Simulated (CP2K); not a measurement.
**IPEA1-xTB run of CH6Sn (SMILES [CH3][SnH3])**

What is the energy change on altering one bond length of CH6Sn at IPEA1-xTB? 

The results are computed with CP2K 2026.2.

4 further runs of the same task are left out: 4 set aside as unsound or not needed.

### 1 The system as given

CH6Sn: 8 atoms, total charge 0, spin state singlet. SMILES: `[CH3][SnH3]`. Geometry: relaxed at PBE0-D4/def2-TZVP.

Bond lengths: C1–Sn2 2.140 Å, C1–H3 1.090 Å, C1–H4 1.090 Å, C1–H5 1.090 Å, Sn2–H6 1.709 Å, Sn2–H7 1.709 Å, Sn2–H8 1.709 Å. Some angles: C1–Sn2–H6 110.1°, C1–Sn2–H7 110.1°, C1–Sn2–H8 110.1°, Sn2–C1–H3 110.0°, Sn2–C1–H4 110.0°, Sn2–C1–H5 110.0°, H6–Sn2–H7 108.8°, H6–Sn2–H8 108.8°, H7–Sn2–H8 108.8°, H3–C1–H4 109.0°.

### 2 The energy at IPEA1-xTB

calc.inp reads:

```
&GLOBAL
 PROJECT_NAME calc
 RUN_TYPE ENERGY
 PRINT_LEVEL MEDIUM
&END GLOBAL
&FORCE_EVAL
 METHOD QUICKSTEP
 &DFT
  CHARGE 0
  MULTIPLICITY 1
  &QS
   METHOD XTB
   EPS_DEFAULT 1.0E-10
   &XTB
    GFN_TYPE TBLITE
    &TBLITE
     METHOD IPEA1
    &END TBLITE
    CHECK_ATOMIC_CHARGES F
   &END XTB
  &END QS
  ! isolated system
  &POISSON
   PERIODIC NONE
   POISSON_SOLVER ANALYTIC
  &END POISSON
  ! SCF settings
  &SCF
   SCF_GUESS ATOMIC
   EPS_SCF 1.0E-06
   MAX_SCF 150
   ADDED_MOS 8
   &DIAGONALIZATION
    ALGORITHM STANDARD
   &END DIAGONALIZATION
   &MIXING
    METHOD DIRECT_P_MIXING
    ALPHA 0.4
   &END MIXING
   &SMEAR ON
    METHOD FERMI_DIRAC
    ELECTRONIC_TEMPERATURE [K] 300
   &END SMEAR
  &END SCF
  ! extra output
  &PRINT
   &MOMENTS
    PERIODIC F
    REFERENCE COM
    MAX_MOMENT 1
   &END MOMENTS
   &MO ON
    ENERGIES T
    OCCUPATION_NUMBERS T
    NDIGITS 6
    &EACH
     QS_SCF 0
    &END EACH
    ADD_LAST NUMERIC
   &END MO
   &HIRSHFELD OFF
   &END HIRSHFELD
  &END PRINT
 &END DFT
 &SUBSYS
  &CELL
   ABC [angstrom] 11.8 11 10.9
   PERIODIC NONE
  &END CELL
  &COORD
   C      1.094500     0.367400    -0.110600
   Sn    -0.919400    -0.329100     0.082100
   H      1.300500     0.627700    -1.148800
   H      1.789300    -0.411200     0.204000
   H      1.244600     1.249200     0.512300
   H     -2.012000     0.886800    -0.417500
   H     -1.156700    -1.716400    -0.887800
   H     -1.248700    -0.731500     1.710400
  &END COORD
  &TOPOLOGY
   &CENTER_COORDINATES
   &END CENTER_COORDINATES
  &END TOPOLOGY
 &END SUBSYS
&END FORCE_EVAL
```

Run with:

```sh
$ OMP_NUM_THREADS=1 cp2k.psmp -i calc.inp > calc.out 2>&1
```

The log of the run:

```text
CP2K| version string:                                       CP2K version 2026.2
[...]
 GLOBAL| Method name                                                        CP2K
[...]
 GLOBAL| Run type                                                         ENERGY
[...]
                             - Atoms:                                          8
[...]
                             - Spherical basis functions:                     26
[...]
 Number of electrons:                                                         14
[...]
  *** SCF run converged in     9 steps ***
[...]
  Fermi energy:                                                -0.24471183130003
[...]
 TB_DIPOLE| Moment [Debye]          0.47615548       0.16462273      -0.04561242
 TB_DIPOLE| Derivative [a.u.]       0.00000000       0.00000000       0.00000000
[...]
 ENERGY| Total FORCE_EVAL ( QS ) energy [hartree]             -8.216895774977361
[...]
```

Wall time 0.44 s (1 thread of Arm Neoverse N1, shared host); peak memory 0.14 GiB.

### 3 The distorted shape at the same level

job.inp reads:

```
&GLOBAL
   PROJECT_NAME job
   RUN_TYPE ENERGY
   PRINT_LEVEL MEDIUM
&END
&FORCE_EVAL
   METHOD Quickstep
   &DFT
      CHARGE 0
      MULTIPLICITY 1
      &QS
         METHOD XTB
         EPS_DEFAULT 1.0E-10
         &XTB
            GFN_TYPE TBLITE
            &TBLITE
               METHOD IPEA1
            &END
            CHECK_ATOMIC_CHARGES F
         &END
      &END
      &POISSON
         PERIODIC NONE
         POISSON_SOLVER ANALYTIC
      &END
      &SCF
         SCF_GUESS ATOMIC
         EPS_SCF 1.0E-06
         MAX_SCF 150
         ADDED_MOS 8
         &DIAGONALIZATION
            ALGORITHM STANDARD
         &END
         &MIXING
            METHOD DIRECT_P_MIXING
            ALPHA 0.4
         &END
         &SMEAR ON
            METHOD FERMI_DIRAC
            ELECTRONIC_TEMPERATURE [K] 300
         &END
      &END
      &PRINT
         &MOMENTS
            PERIODIC F
            REFERENCE COM
            MAX_MOMENT 1
         &END
         &MO ON
            ENERGIES T
            OCCUPATION_NUMBERS T
            NDIGITS 6
            &EACH
               QS_SCF 0
            &END
            ADD_LAST NUMERIC
         &END
         &HIRSHFELD OFF
         &END
      &END
   &END
   &SUBSYS
      &CELL
         ABC [angstrom] 11.8 11.1 10.9
         PERIODIC NONE
      &END
      &COORD
         C      1.064480     0.191043    -0.235178
         Sn    -0.949420    -0.505457    -0.042478
         H      1.270480     0.451343    -1.273378
         H      1.759280    -0.587557     0.079422
         H      1.244600     1.249200     0.512300
         H     -2.042020     0.710443    -0.542078
         H     -1.186720    -1.892757    -1.012378
         H     -1.278720    -0.907857     1.585822
      &END
      &TOPOLOGY
         &CENTER_COORDINATES
         &END
      &END
   &END
&END
```

Run with:

```sh
$ OMP_NUM_THREADS=1 cp2k.psmp -i job.inp > job.out 2>&1
```

The log of the run:

```text
CP2K| version string:                                       CP2K version 2026.2
[...]
 GLOBAL| Method name                                                        CP2K
[...]
 GLOBAL| Run type                                                         ENERGY
[...]
                             - Atoms:                                          8
[...]
                             - Spherical basis functions:                     26
[...]
 Number of electrons:                                                         14
[...]
  *** SCF run converged in     9 steps ***
[...]
  Fermi energy:                                                -0.24516764192942
[...]
 TB_DIPOLE| Moment [Debye]          0.52747648       0.14312560      -0.08063979
 TB_DIPOLE| Derivative [a.u.]       0.00000000       0.00000000       0.00000000
[...]
 ENERGY| Total FORCE_EVAL ( QS ) energy [hartree]             -8.191912821858319
[...]
```

It took 0.44 s on 1 thread of Arm Neoverse N1, shared host; peak memory 0.14 GiB.

### 4 What came out

At IPEA1-xTB:

| quantity | value |
| --- | --- |
| first shape: total energy | -8.21690 Eh |
| first shape: dipole moment (from atomic charges alone) | 0.51 D |
| first shape: HOMO energy | -12.26 eV |
| first shape: LUMO energy | -5.75 eV |
| first shape: HOMO–LUMO gap | 6.52 eV |
| distorted shape: total energy | -8.19191 Eh |
| distorted shape: dipole moment (from atomic charges alone) | 0.55 D |
| distorted shape: HOMO energy | -12.31 eV |
| distorted shape: LUMO energy | -5.76 eV |
| distorted shape: HOMO–LUMO gap | 6.55 eV |
| energy change with the C1–H5 bond stretched from 1.090 to 1.308 Å | 0.680 eV |

In words: With the C1–H5 bond stretched from 1.090 to 1.308 Å the energy rises by 0.68 eV (15.7 kcal/mol). The first shape isn't relaxed at this level, so the change isn't measured from a minimum. The dipole (first shape) comes from point charges on the atoms alone, without atomic dipoles, so it is partial. The dipole (distorted shape) comes from point charges on the atoms alone, without atomic dipoles, so it is partial.
